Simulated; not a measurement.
# TaB2Mo2: a trial structure relaxed

Where does this trial cell of TaB2Mo2 go when cell and atoms are let free?

Computed with an electronic-structure code (DFT PBE, scalar-relativistic, plane waves, PAW, unless a step's input says otherwise).

## 1. The system as given

Symmetry: P4/mmm, No. 123, tetragonal system. Conventional cell: a = 4.038 Å, b = 4.038 Å, c = 4.676 Å, α = 90.00°, β = 90.00°, γ = 90.00°. Ta (site symmetry 4/mmm) is surrounded by 4 Mo at 2.86 Å and 8 B at 3.09 Å. Around B (site symmetry mmm) lie 2 Mo at 2.02 Å. Around Mo (site symmetry 4/mmm) lie 2 Mo at 2.34 Å. Mo (site symmetry 4/mmm) has 4 B at 2.02 Å as nearest neighbours.

Coordinates:

```cif
data_structure
_symmetry_space_group_name_H-M 'P4/mmm'
_symmetry_Int_Tables_number 123
_cell_length_a 4.0384
_cell_length_b 4.0384
_cell_length_c 4.6758
_cell_angle_alpha 90.000
_cell_angle_beta 90.000
_cell_angle_gamma 90.000
_cell_volume 76.25
loop_
_atom_site_label
_atom_site_type_symbol
_atom_site_symmetry_multiplicity
_atom_site_Wyckoff_symbol
_atom_site_fract_x
_atom_site_fract_y
_atom_site_fract_z
_atom_site_occupancy
Ta1 Ta 1 c 0.50000 0.50000 0.00000 1
B1 B 2 e 0.00000 0.50000 0.50000 1
Mo1 Mo 1 a 0.00000 0.00000 0.00000 1
Mo2 Mo 1 b 0.00000 0.00000 0.50000 1
```

A structure generator made this guess: random cell by space group and Wyckoff sites (P4/mmm, No. 123). The dimensions are guesses.

## 2. Probe: one point on a coarse mesh

File input.yaml:

```yaml
crystal:
  lattice:
    - [4.0383616, 0.0, 0.0]
    - [0.0, 4.0383616, 0.0]
    - [0.0, 0.0, 4.67580289]
  atoms:
    - { symbol: Ta, position: [0.5, 0.5, 0.0] }
    - { symbol: B, position: [0.0, 0.5, 0.5] }
    - { symbol: B, position: [0.5, 0.0, 0.5] }
    - { symbol: Mo, position: [0.0, 0.0, 0.0] }
    - { symbol: Mo, position: [0.0, 0.0, 0.5] }
basis:
  ecutwfc: 420
kpoints:
  mp_grid: { grid: [4, 4, 4] }
hamiltonian:
  xc: pbe
scf:
  occupations: { method: gaussian, width: 0.1 }
  lower_state_search: "off"
output:
  forces: true
  stress: true
  eigenvalues: true
```

Launch:

```sh
$ dft run input.yaml --threads 1 --pin off --max-ram 2560MiB --backend cpu --events-out ev --progress --plain --runs-dir out
```

Log (excerpt; [...] marks lines left out):

```text
Warning: RAYON_NUM_THREADS=1 ignored (pool sized by the plan → 1); use --threads N
[...]
Pseudopotentials: kind: paw
Pseudopotential: Ta, paw, valence charge 13, recommended cutoff 420 eV (normal), Ta.paw
Pseudopotential: B, paw, valence charge 3, recommended cutoff 420 eV (normal), B.paw
Pseudopotential: Mo, paw, valence charge 14, recommended cutoff 420 eV (normal), Mo.paw
Functional definition: PBE
[...]
Crystal: 5 atoms, lattice volume = 76.255 Å³
Basis set: ecut = 420 eV, 1487 PW (Γ), exchange–correlation on 54×54×64 points (8 copies of the dense FFT grid, shifted against one another)
Bands: 29, of which v1, the nominal top of the filled ones, is band 24 counted from 1 (23 counted from 0)
Symmetry: 16 space group operations
Space group: P4/mmm (ITA 123), of the structure as read, at distance tolerance 4.2e-5 Å
k-points: 18 of 64
[...]
SCF iter   1: F=—  HF=-20148.379375 eV  |F-HF|=—  |Δ(HF+E_count)|=         —  Δρ=2.37e-2  dr2=1.14e0  ethr=1.77e-3  ⟨swp⟩=5.1  Hψ=2192  notcnv=0
[...]
SCF iter   8: F=-20148.251508 eV  HF=-20148.251508 eV  |F-HF|=9.68e-10  |Δ(HF+E_count)|=   3.80e-8  Δρ=3.04e-6  dr2=6.45e-9  ethr=2.13e-10  ⟨swp⟩=6.2  Hψ=1835  notcnv=0
the search or the solves at the SCF's close seem to have found levels that the self-consistency loop had missed (the run counts 1). By its estimate they hold under 1e-12 electrons; where the run keeps them, the occupations were computed again with them
[...]
SCF converged after 8 iterations
Free energy (F): -20148.251508 eV
[...]
E sigma→0 (E₀):  -20148.239563 eV
Entropy (-TS):   -0.023888 eV (-4.778 meV/atom)
Fermi energy:    14.781851 eV
[...]
--- Forces (eV/Å), atoms counted from 1 ---
  atom   1  Ta     0.00000000     0.00000000     0.00000000
  atom   2  B      0.00000000    -0.00000000     0.00000000
  atom   3  B      0.00000000    -0.00000000     0.00000000
  atom   4  Mo     0.00000000    -0.00000000     0.00000000
  atom   5  Mo     0.00000000     0.00000000     0.00000000
[...]
--- Stress (GPa, compression-positive) ---
        3.074937       0.000000       0.000000
        0.000000       3.074937       0.000000
        0.000000       0.000000       8.585242
  P = ⅓ Tr σ = 4.9117 GPa (49.117 kbar)
--- Band table (eV; the first three rows and the last of 18) ---
[...]
```

Wall time 3.4 s (1 thread of Arm Neoverse V1, shared host); peak memory 0.35 GiB.

The probe gives pressure 4.9 GPa, largest force 0.00 eV/Å, gap on this mesh none (metal). A cheap, loose relaxation comes first.

## 3. Rough relaxation on the coarse mesh

Changes to input.yaml since step 2:

```diff
@@ -24 +24,6 @@
   eigenvalues: true
+relax:
+  adjacent_minimum: "off"
+  f_tol: 0.04
+  max_steps: 70
+  cell: { stress_tol: 0.4 }
```

Launch:

```sh
$ dft run input.yaml --threads 1 --pin off --max-ram 2560MiB --backend cpu --events-out ev --progress --plain --runs-dir out
```

Log:

```text
Warning: RAYON_NUM_THREADS=1 ignored (pool sized by the plan → 1); use --threads N
Engine: dft, aarch64-unknown-linux-gnu
[... 5 set-up lines as earlier in the session ...]
  parameter kappa = 0.804
  parameter beta = 0.06672455060314922
  exchange = pbe_x(kappa = kappa, mu = beta*pi^2/3)
  correlation = pbe_c(beta = beta)
Crystal: 5 atoms, lattice volume = 76.255 Å³
Basis set: ecut = 420 eV, 1487 PW (Γ), exchange–correlation on 54×54×64 points (8 copies of the dense FFT grid, shifted against one another)
Bands: 29, of which v1, the nominal top of the filled ones, is band 24 counted from 1 (23 counted from 0)
[... 2 set-up lines as earlier in the session ...]
k-points: 18 of 64
Non-local potential: Ta, projectors of the file, l = 0: 3, l = 1: 2, l = 2: 2, l = 3: 1
Non-local potential: B, projectors of the file, l = 0: 2, l = 1: 2, l = 2: 1
Non-local potential: Mo, projectors of the file, l = 0: 3, l = 1: 2, l = 2: 2, l = 3: 1
PAW form: soft (Blöchl's): semilocal exchange-correlation on the pseudo side does not see the compensation charge
PAW one-centre angular grid: Ta, 590 points (default); XC on 64 Gauss nodes
PAW one-centre angular grid: B, 110 points (default); XC on 64 Gauss nodes
PAW one-centre angular grid: Mo, 590 points (default); XC on 64 Gauss nodes
Initial density: superposition of atomic densities (neutral atoms: chi_scale 0, normalization atom), corrected by the library's trained network
Initial wavefunctions: pseudopotential atomic-orbital guess
Functional: x = pbe(κ = 0.804, μ = 0.2195149727645171), c = pbe(β = 0.06672455060314922)
SCF iter   1: F=—  HF=-20148.379375 eV  |F-HF|=—  |Δ(HF+E_count)|=         —  Δρ=2.37e-2  dr2=1.14e0  ethr=1.77e-3  ⟨swp⟩=5.1  Hψ=2192  notcnv=0
preconditioner: auto → Kerker (q_TF=auto, 2.517 Å⁻¹)  [metal: Δε(μ)=0.022 eV  Ē_g=4.788 eV  σ=0.100 eV  W_gap=0.12  n_scr=18 (ndim 8)  ℏωp=20.4 eV  f_vac=0.000  D(μ)=4.38/eV (n_scr^D=40)]
SCF iter   2: F=—  HF=-20148.275678 eV  |F-HF|=—  |Δ(HF+E_count)|=   1.04e-1  Δρ=9.72e-3  dr2=1.83e-1  ethr=1.77e-3  ⟨swp⟩=1.1  Hψ=667  notcnv=0  defer=1
SCF iter   3: F=—  HF=-20148.252858 eV  |F-HF|=—  |Δ(HF+E_count)|=   2.28e-2  Δρ=2.31e-3  dr2=6.36e-3  ethr=3.89e-4  ⟨swp⟩=1.7  Hψ=548  notcnv=0  defer=5
SCF iter   4: F=—  HF=-20148.251543 eV  |F-HF|=—  |Δ(HF+E_count)|=   1.32e-3  Δρ=7.44e-4  dr2=7.61e-4  ethr=1.35e-5  ⟨swp⟩=2.1  Hψ=650  notcnv=0  defer=5
SCF iter   5: F=—  HF=-20148.251439 eV  |F-HF|=—  |Δ(HF+E_count)|=   1.04e-4  Δρ=2.59e-4  dr2=8.59e-5  ethr=1.62e-6  ⟨swp⟩=2.2  Hψ=666  notcnv=0  defer=5
SCF iter   6: F=—  HF=-20148.251507 eV  |F-HF|=—  |Δ(HF+E_count)|=   6.83e-5  Δρ=6.34e-5  dr2=3.45e-6  ethr=1.83e-7  ⟨swp⟩=2.1  Hψ=711  notcnv=0  defer=10
SCF iter   7: F=—  HF=-20148.251508 eV  |F-HF|=—  |Δ(HF+E_count)|=   6.51e-7  Δρ=1.49e-5  dr2=1.93e-7  ethr=7.35e-9  ⟨swp⟩=2.0  Hψ=679  notcnv=0  defer=10
SCF iter   8: F=-20148.251508 eV  HF=-20148.251508 eV  |F-HF|=9.68e-10  |Δ(HF+E_count)|=   3.80e-8  Δρ=3.04e-6  dr2=6.45e-9  ethr=2.13e-10  ⟨swp⟩=6.2  Hψ=1835  notcnv=0
the search or the solves at the SCF's close seem to have found levels that the self-consistency loop had missed (the run counts 1). By its estimate they hold under 1e-12 electrons; where the run keeps them, the occupations were computed again with them
SCF 1 converged in 8 iterations: F = -20148.251508 eV  dr2 = 6.45e-9
relax step   1: F+E_penalty+E_count = -20148.25150756 eV  Δ(F+E_penalty+E_count) = +0.000e0 eV  max|allowed force component| = 2.250e-29 eV/Å  Δτ_max = 0.0000 Å  P = +4.912 GPa  Ω = 76.255 Å³  (8 SCF iters, dr2 threshold 1.00e-7 eV, accepted)
Crystal: 5 atoms, lattice volume = 79.473 Å³
Basis set: ecut = 420 eV, 1561 PW (Γ), exchange–correlation on 54×54×64 points (8 copies of the dense FFT grid, shifted against one another)
Initial density: handed on by an earlier stage of this run
Initial wavefunctions: those handed on with the density
iter 1 solved again at ethr=3.45e-5 eV; its pass at ethr=3.10e-3 eV (dr2=1.62e-2 eV) is discarded
SCF iter   1: F=—  HF=-20148.310938 eV  |F-HF|=—  |Δ(HF+E_count)|=         —  Δρ=4.35e-3  dr2=1.56e-2  ethr=3.45e-5  ⟨swp⟩=1.5  Hψ=2784  notcnv=0
preconditioner: auto → Kerker (q_TF=auto, 2.500 Å⁻¹)  [metal: Δε(μ)=0.021 eV  Ē_g=4.525 eV  σ=0.100 eV  W_gap=0.12  n_scr=18 (ndim 8)  ℏωp=20.0 eV  f_vac=0.000  D(μ)=6.02/eV (n_scr^D=80)]
SCF iter   2: F=—  HF=-20148.309448 eV  |F-HF|=—  |Δ(HF+E_count)|=   1.49e-3  Δρ=2.03e-3  dr2=3.31e-3  ethr=3.33e-5  ⟨swp⟩=1.1  Hψ=526  notcnv=0
SCF iter   3: F=—  HF=-20148.309150 eV  |F-HF|=—  |Δ(HF+E_count)|=   2.98e-4  Δρ=3.19e-4  dr2=7.12e-5  ethr=7.03e-6  ⟨swp⟩=2.3  Hψ=647  notcnv=0
SCF iter   4: F=—  HF=-20148.309227 eV  |F-HF|=—  |Δ(HF+E_count)|=   7.75e-5  Δρ=8.57e-5  dr2=9.12e-6  ethr=1.52e-7  ⟨swp⟩=2.1  Hψ=713  notcnv=0
SCF iter   5: F=—  HF=-20148.309227 eV  |F-HF|=—  |Δ(HF+E_count)|=   2.08e-7  Δρ=2.83e-5  dr2=1.30e-6  ethr=1.94e-8  ⟨swp⟩=2.1  Hψ=738  notcnv=0
SCF iter   6: F=-20148.309227 eV  HF=-20148.309227 eV  |F-HF|=1.95e-8  |Δ(HF+E_count)|=   8.11e-9  Δρ=7.57e-6  dr2=8.49e-8  ethr=1.06e-9  ⟨swp⟩=5.1  Hψ=1967  notcnv=0
SCF 2 converged in 6 iterations: F = -20148.309227 eV  dr2 = 8.49e-8
relax step   2: F+E_penalty+E_count = -20148.30922726 eV  Δ(F+E_penalty+E_count) = -5.772e-2 eV  max|allowed force component| = 1.130e-28 eV/Å  Δτ_max = 0.0000 Å  P = -0.910 GPa  Ω = 79.473 Å³  energy of the carried Pulay correction = -1.676e-3 eV  (6 SCF iters, dr2 threshold 5.00e-7 eV, accepted)
Crystal: 5 atoms, lattice volume = 79.107 Å³
iter 1 solved again at ethr=9.71e-7 eV; its pass at ethr=3.10e-3 eV (dr2=4.56e-4 eV) is discarded
SCF iter   1: F=—  HF=-20148.311585 eV  |F-HF|=—  |Δ(HF+E_count)|=         —  Δρ=6.24e-4  dr2=5.37e-4  ethr=9.71e-7  ⟨swp⟩=2.2  Hψ=2516  notcnv=0
preconditioner: auto → Kerker (q_TF=auto, 2.502 Å⁻¹)  [metal: Δε(μ)=0.057 eV  Ē_g=4.532 eV  σ=0.100 eV  W_gap=0.30  n_scr=18 (ndim 8)  ℏωp=20.0 eV  f_vac=0.000  D(μ)=5.99/eV (n_scr^D=80)]
SCF iter   2: F=—  HF=-20148.311527 eV  |F-HF|=—  |Δ(HF+E_count)|=   5.87e-5  Δρ=3.06e-4  dr2=1.11e-4  ethr=9.71e-7  ⟨swp⟩=1.2  Hψ=530  notcnv=0
SCF iter   3: F=—  HF=-20148.311583 eV  |F-HF|=—  |Δ(HF+E_count)|=   5.59e-5  Δρ=7.33e-5  dr2=5.50e-6  ethr=2.35e-7  ⟨swp⟩=1.7  Hψ=558  notcnv=0
SCF iter   4: F=—  HF=-20148.311582 eV  |F-HF|=—  |Δ(HF+E_count)|=   1.02e-6  Δρ=2.60e-5  dr2=8.13e-7  ethr=1.17e-8  ⟨swp⟩=2.0  Hψ=715  notcnv=0
iter 5 did not close the SCF: its close was put off for the readings that it lacked (scf_convergence_deferred on its scf_iter line)
SCF iter   5: F=-20148.311581 eV  HF=-20148.311582 eV  |F-HF|=9.25e-8  |Δ(HF+E_count)|=   5.49e-8  Δρ=9.33e-6  dr2=1.59e-7  ethr=1.73e-9  ⟨swp⟩=2.0  Hψ=724  notcnv=0
SCF iter   6: F=-20148.311582 eV  HF=-20148.311582 eV  |F-HF|=1.32e-9  |Δ(HF+E_count)|=   6.94e-9  Δρ=2.57e-6  dr2=8.27e-9  ethr=3.39e-10  ⟨swp⟩=2.2  Hψ=1749  notcnv=0
SCF 3 converged in 6 iterations: F = -20148.311582 eV  dr2 = 8.27e-9
relax step   3: F+E_penalty+E_count = -20148.31158154 eV  Δ(F+E_penalty+E_count) = -2.354e-3 eV  max|allowed force component| = 9.289e-30 eV/Å  Δτ_max = 0.0000 Å  P = -0.181 GPa  Ω = 79.107 Å³  energy of the carried Pulay correction = -1.484e-3 eV  (6 SCF iters, dr2 threshold 5.00e-7 eV, accepted)
Basis set: ecut = 420 eV, 1561 PW (Γ), exchange–correlation on 60×60×72 points (8 copies of the dense FFT grid, shifted against one another)
Initial wavefunctions: pseudopotential atomic-orbital guess (no wavefunctions were taken with the density)
iter 1 solved again at ethr=2.66e-8 eV; its pass at ethr=3.10e-3 eV (dr2=1.25e-5 eV) is discarded
SCF iter   1: F=—  HF=-20148.313118 eV  |F-HF|=—  |Δ(HF+E_count)|=         —  Δρ=1.81e-4  dr2=1.15e-6  ethr=2.66e-8  ⟨swp⟩=3.6  Hψ=3601  notcnv=0
preconditioner: auto → Kerker (q_TF=auto, 2.502 Å⁻¹)  [metal: Δε(μ)=0.053 eV  Ē_g=4.531 eV  σ=0.100 eV  W_gap=0.28  n_scr=18 (ndim 8)  ℏωp=20.0 eV  f_vac=0.000  D(μ)=6.01/eV (n_scr^D=80)]
SCF iter   2: F=—  HF=-20148.313185 eV  |F-HF|=—  |Δ(HF+E_count)|=   6.66e-5  Δρ=9.26e-5  dr2=2.93e-7  ethr=2.45e-9  ⟨swp⟩=1.3  Hψ=557  notcnv=0
SCF iter   3: F=—  HF=-20148.313207 eV  |F-HF|=—  |Δ(HF+E_count)|=   2.22e-5  Δρ=3.47e-6  dr2=3.45e-9  ethr=6.23e-10  ⟨swp⟩=2.1  Hψ=756  notcnv=0
iter 4 did not close the SCF: its close was put off for the readings that it lacked (scf_convergence_deferred on its scf_iter line)
SCF iter   4: F=-20148.313207 eV  HF=-20148.313207 eV  |F-HF|=0.00e0  |Δ(HF+E_count)|=   1.59e-8  Δρ=6.85e-7  dr2=4.60e-10  ethr=7.33e-12  ⟨swp⟩=2.2  Hψ=783  notcnv=0
iter 5 did not close the SCF: its close was put off for the readings that it lacked (scf_convergence_deferred on its scf_iter line)
SCF iter   5: F=-20148.313207 eV  HF=-20148.313207 eV  |F-HF|=2.18e-11  |Δ(HF+E_count)|=  1.46e-10  Δρ=2.24e-7  dr2=8.31e-11  ethr=1.00e-12  ⟨swp⟩=2.0  Hψ=676  notcnv=0
SCF iter   6: F=-20148.313207 eV  HF=-20148.313207 eV  |F-HF|=3.64e-12  |Δ(HF+E_count)|=  3.64e-12  Δρ=8.08e-8  dr2=6.08e-12  ethr=1.00e-12  ⟨swp⟩=2.1  Hψ=1288  notcnv=0
SCF 4 converged in 6 iterations: F = -20148.313207 eV  dr2 = 6.08e-12
relax step   4: F+E_penalty+E_count = -20148.31320707 eV  Δ(F+E_penalty+E_count) = -1.626e-3 eV  max|allowed force component| = 7.297e-30 eV/Å  Δτ_max = 0.0000 Å  P = -0.162 GPa  Ω = 79.107 Å³  stress off target by 3.31e-1 GPa  SCF on the basis re-selected at this cell (its energy is not comparable with the rows above)  (6 SCF iters)
basis re-selected at this cell: Δ(F+E_penalty+E_count) = -1.626e-3 eV, ΔP = +0.019 GPa vs the last step (what re-selecting the basis moved, of the pressure what is left beyond the Pulay correction that the steps carried, after the strain that the cell walked since its last selection, with what the two solves' SCF thresholds leave and, on support functions, any second-order correction that the steps lacked; it is no measure of the basis error at this ecutwfc). The dense FFT grid was sized anew with the basis: this SCF ran on 30×30×36 points, the steps before it on 27×27×32, so part of this shift can come from that change (see relax.cell in the input reference). This SCF's stress stands 3.31e-1 GPa from its target on what of the cell is left free (relax.cell.stress_tol is 4.00e-1 GPa) and its largest allowed force component is 7.30e-30 eV/Å (relax.f_tol is 4.00e-2 eV/Å): within both
SCF converged after 6 iterations
Free energy (F): -20148.313207 eV
Harris-Foulkes:  -20148.313207 eV  (|F-HF|=3.64e-12)
Internal energy: -20148.283175 eV  (E = F + TS)
E sigma→0 (E₀):  -20148.298191 eV
Entropy (-TS):   -0.030032 eV (-6.006 meV/atom)
Fermi energy:    14.079406 eV
--- Per-component energies (eV) ---
  E_band       = -429.280448
  E_kinetic    = 1333.231888
  E_local      = -3252.246515  (includes V_loc(G=0)·N_el)
  E_nonlocal   = 330.663861
  E_hartree    = 1148.266272
  E_xc         = -642.941532
  E_vxc        = -729.459782  (∫ρ·V_xc dr)
  E_paw        = -14957.427460  (= ΣΔE_a)
  E_vpaw       = -408.002625  (= ΣTr[D̂ρ^β])
  E_aug_tail   = 0.000220  (compensation charges beyond the density's cutoff)
  E_ewald      = -4107.829909
  E_smearing   = -0.030032  (= −TS)
  E_closure    = 0.000000  (closes the sum)
  Σ components = -20148.313207   (vs F -20148.313207, Δ=0.00e0)
--- Forces (eV/Å), atoms counted from 1 ---
  atom   1  Ta     0.00000000     0.00000000     0.00000000
  atom   2  B      0.00000000     0.00000000     0.00000000
  atom   3  B      0.00000000     0.00000000     0.00000000
  atom   4  Mo     0.00000000     0.00000000     0.00000000
  atom   5  Mo     0.00000000     0.00000000     0.00000000
  max |Σ_I F_I| component: 1.08e-29 eV/Å
--- Stress (GPa, compression-positive) ---
       -0.330980       0.000000       0.000000
        0.000000      -0.330980       0.000000
        0.000000       0.000000       0.175783
  P = ⅓ Tr σ = -0.1621 GPa (-1.621 kbar)
--- Band table (eV; the first three rows and the last of 18) ---
  k-point 0: bands = ["-55.1487", "-46.8469", "-46.1466", "-22.1359", "-21.7629", "-21.5343", "-21.5343", "-20.7988", "-20.7988", "-20.4607", "-20.4607", "-19.4064", "4.5951", "7.2115", "9.9601", "10.2822", "10.6861", "10.6861", "11.1010", "11.3347", "11.7375", "13.1974", "13.1974", "13.9518", "14.9892", "15.1097", "15.1097", "15.2362", "17.3185"]
  k-point 1: bands = ["-55.1487", "-46.8128", "-46.1853", "-21.8466", "-21.7103", "-21.5306", "-21.5306", "-20.7608", "-20.7608", "-20.5053", "-20.5053", "-19.8247", "4.8889", "7.3696", "8.8655", "10.6917", "11.0177", "11.0177", "11.1345", "11.1898", "12.6617", "12.9731", "12.9731", "13.7782", "15.6262", "15.6292", "15.6292", "16.1701", "16.2201"]
  k-point 2: bands = ["-55.1487", "-46.7740", "-46.2288", "-21.7863", "-21.5271", "-21.5271", "-21.1108", "-20.6997", "-20.6997", "-20.5729", "-20.5729", "-20.5595", "5.2882", "7.5673", "7.9334", "10.1323", "11.2897", "11.3686", "11.3686", "12.4631", "13.0950", "13.0950", "13.5963", "13.8482", "14.8080", "14.8080", "15.0649", "16.2386", "16.2386"]
  k-point 17: bands = ["-55.1479", "-46.7735", "-46.2298", "-21.7762", "-21.5930", "-21.5930", "-21.1161", "-20.6594", "-20.6594", "-20.5699", "-20.5699", "-20.5541", "8.1103", "8.1103", "8.9625", "10.0192", "10.1400", "10.3330", "10.3330", "10.9544", "11.5638", "13.8102", "13.8102", "14.1367", "14.1615", "14.4757", "14.5578", "15.4642", "16.1862"]
--- Relaxed structure (3 steps of the walk, 3 accepted, 1 SCFs on fresh bases) ---
  F+E_penalty+E_count = -20148.31320707 eV   max|allowed force component| = 7.297e-30 eV/Å   (the final SCF, on the basis selected at the relaxed cell)
  cell:  # Å, volume = 79.1070 Å³
    - [4.057830147115426, -9.170510085471898e-35, 0.0]
    - [-9.170510085471898e-35, 4.057830147115426, 0.0]
    - [0.0, 0.0, 4.80426786204261]
  atoms:
    - { symbol: Ta, position: [0.5, 0.5, 0.0] }
    - { symbol: B, position: [-1.04919922912597e-34, 0.5, 0.5] }
    - { symbol: B, position: [0.5, 0.0, 0.5] }
    - { symbol: Mo, position: [-2.0030167101495793e-34, -1.1922718512795114e-35, 0.0] }
    - { symbol: Mo, position: [-2.1460893323031203e-35, -1.1922718512795114e-35, 0.5] }
```

Wall time 12 s (1 thread of Arm Neoverse V1, shared host); peak memory 0.37 GiB.

Relaxation path:

| step | energy from step 1 (eV/cell) | largest force component (eV/Å) | pressure (GPa) | volume (Å³) |
| --- | --- | --- | --- | --- |
| 1 | 0.0000 | 0.0000 | 4.91 | 76.25 |
| 2 | -0.0577 | 0.0000 | -0.91 | 79.47 |
| 3 | -0.0601 | 0.0000 | -0.18 | 79.11 |
| 4 | -0.0617 | 0.0000 | -0.16 | 79.11 |

Step 1 is the start. Step 4 repeats the geometry before it on a plane-wave basis chosen anew for that cell, so its energy need not be comparable with the rows above.

|  | before | after | change |
| --- | --- | --- | --- |
| a (Å) | 4.038 | 4.058 | +0.5 % |
| b (Å) | 4.038 | 4.058 | +0.5 % |
| c (Å) | 4.676 | 4.804 | +2.7 % |
| volume (Å³/atom) | 15.25 | 15.82 | +3.7 % |
| shortest distance (Å) | 2.019 | 2.029 | +0.5 % |
| space group (0.01 Å) | P4/mmm | P4/mmm | same |

Forces and stress were held to the start's 16 operations: a distortion of lower symmetry was not tested.

## 4. Spin check on a coarse mesh

File input.yaml:

```yaml
crystal:
  lattice:
    - [4.0578301471, 0.0, 0.0]
    - [0.0, 4.0578301471, 0.0]
    - [0.0, 0.0, 4.804267862]
  atoms:
    - { symbol: Ta, position: [0.5, 0.5, 0.0] }
    - { symbol: B, position: [0.0, 0.5, 0.5] }
    - { symbol: B, position: [0.5, 0.0, 0.5] }
    - { symbol: Mo, position: [0.0, 0.0, 0.0], spin: 1.0 }
    - { symbol: Mo, position: [0.0, 0.0, 0.5], spin: 1.0 }
basis:
  ecutwfc: 420
kpoints:
  mp_grid: { grid: [4, 4, 4] }
hamiltonian:
  xc: pbe
scf:
  occupations: { method: gaussian, width: 0.1 }
  lower_state_search: "off"
output:
  forces: true
  stress: true
  eigenvalues: true
  populations: true
magnetization:
  spin_polarized: true
```

Launch:

```sh
$ dft run input.yaml --threads 1 --pin off --max-ram 2560MiB --backend cpu --events-out ev --progress --plain --runs-dir out
```

Log (excerpt; [...] marks lines left out):

```text
[...]
SCF converged after 25 iterations
Magnetization: 0.0948 μB (23.5474 up, 23.4526 down)
Absolute magnetization: 0.1729 μB (∫|ρ↑−ρ↓|, with the PAW one-centre terms)
Spin contamination: 0.0142 ħ² per cell (⟨S²⟩ above its minimum at these occupations)
Per-site moments (μB) at R_I (Å): [(-0.028364760407354885, 1.1835941757410164), (0.0014809363799329603, 0.836927467839375), (0.0014809363799332491, 0.836927467839375), (0.08228293833052226, 0.9908802465375), (0.005639579829827715, 0.836927467839375)]
Free energy (F): -20148.313268 eV
[...]
E sigma→0 (E₀):  -20148.298710 eV
Entropy (-TS):   -0.029116 eV (-5.823 meV/atom)
Fermi energy:    14.078520 eV
[...]
--- Forces (eV/Å), atoms counted from 1 ---
  atom   1  Ta     0.00000000    -0.00000000     0.00000000
  atom   2  B      0.00000000     0.00000000     0.00000000
  atom   3  B      0.00000000     0.00000000     0.00000000
  atom   4  Mo    -0.00000000    -0.00000000     0.00000000
  atom   5  Mo    -0.00000000    -0.00000000     0.00000000
[...]
--- Stress (GPa, compression-positive) ---
       -0.334470       0.000000       0.000000
        0.000000      -0.334470       0.000000
        0.000000       0.000000       0.204752
  P = ⅓ Tr σ = -0.1547 GPa (-1.547 kbar)
--- Band table (eV; the first three rows and the last of 36) ---
[...]
--- Löwdin populations: 5 sites ---
  site symbol       q [e]    m [muB]
     0     Ta     12.2304    -0.0417
     1      B      3.3954     0.0021
     2      B      3.3954     0.0021
     3     Mo     13.8850     0.1220
     4     Mo     13.9423     0.0101
  spilling = 0.003222 (of n_electrons = 47.000000)
```

Run time: 18 s. Hardware: 1 thread of Arm Neoverse V1, shared host; peak memory 0.39 GiB.

Site by site:

| atom | moment in the atom's sphere (μB) | Löwdin electrons |
| --- | --- | --- |
| Ta1 | -0.03 | 12.23 |
| B2 | 0.00 | 3.40 |
| B3 | 0.00 | 3.40 |
| Mo4 | 0.08 | 13.88 |
| Mo5 | 0.01 | 13.94 |

The Löwdin counts miss 0.15 of the 47 electrons, which the atomic orbitals do not span, so they are no charges.

The same cell is solved with trial moments on Mo. The largest site moment that stays is 0.08 μB and the cell's total 0.09 μB. The workflow keeps spin only above 0.25 μB on a site, so the next run goes without spin.

(Part 1 of 2 ends here.)
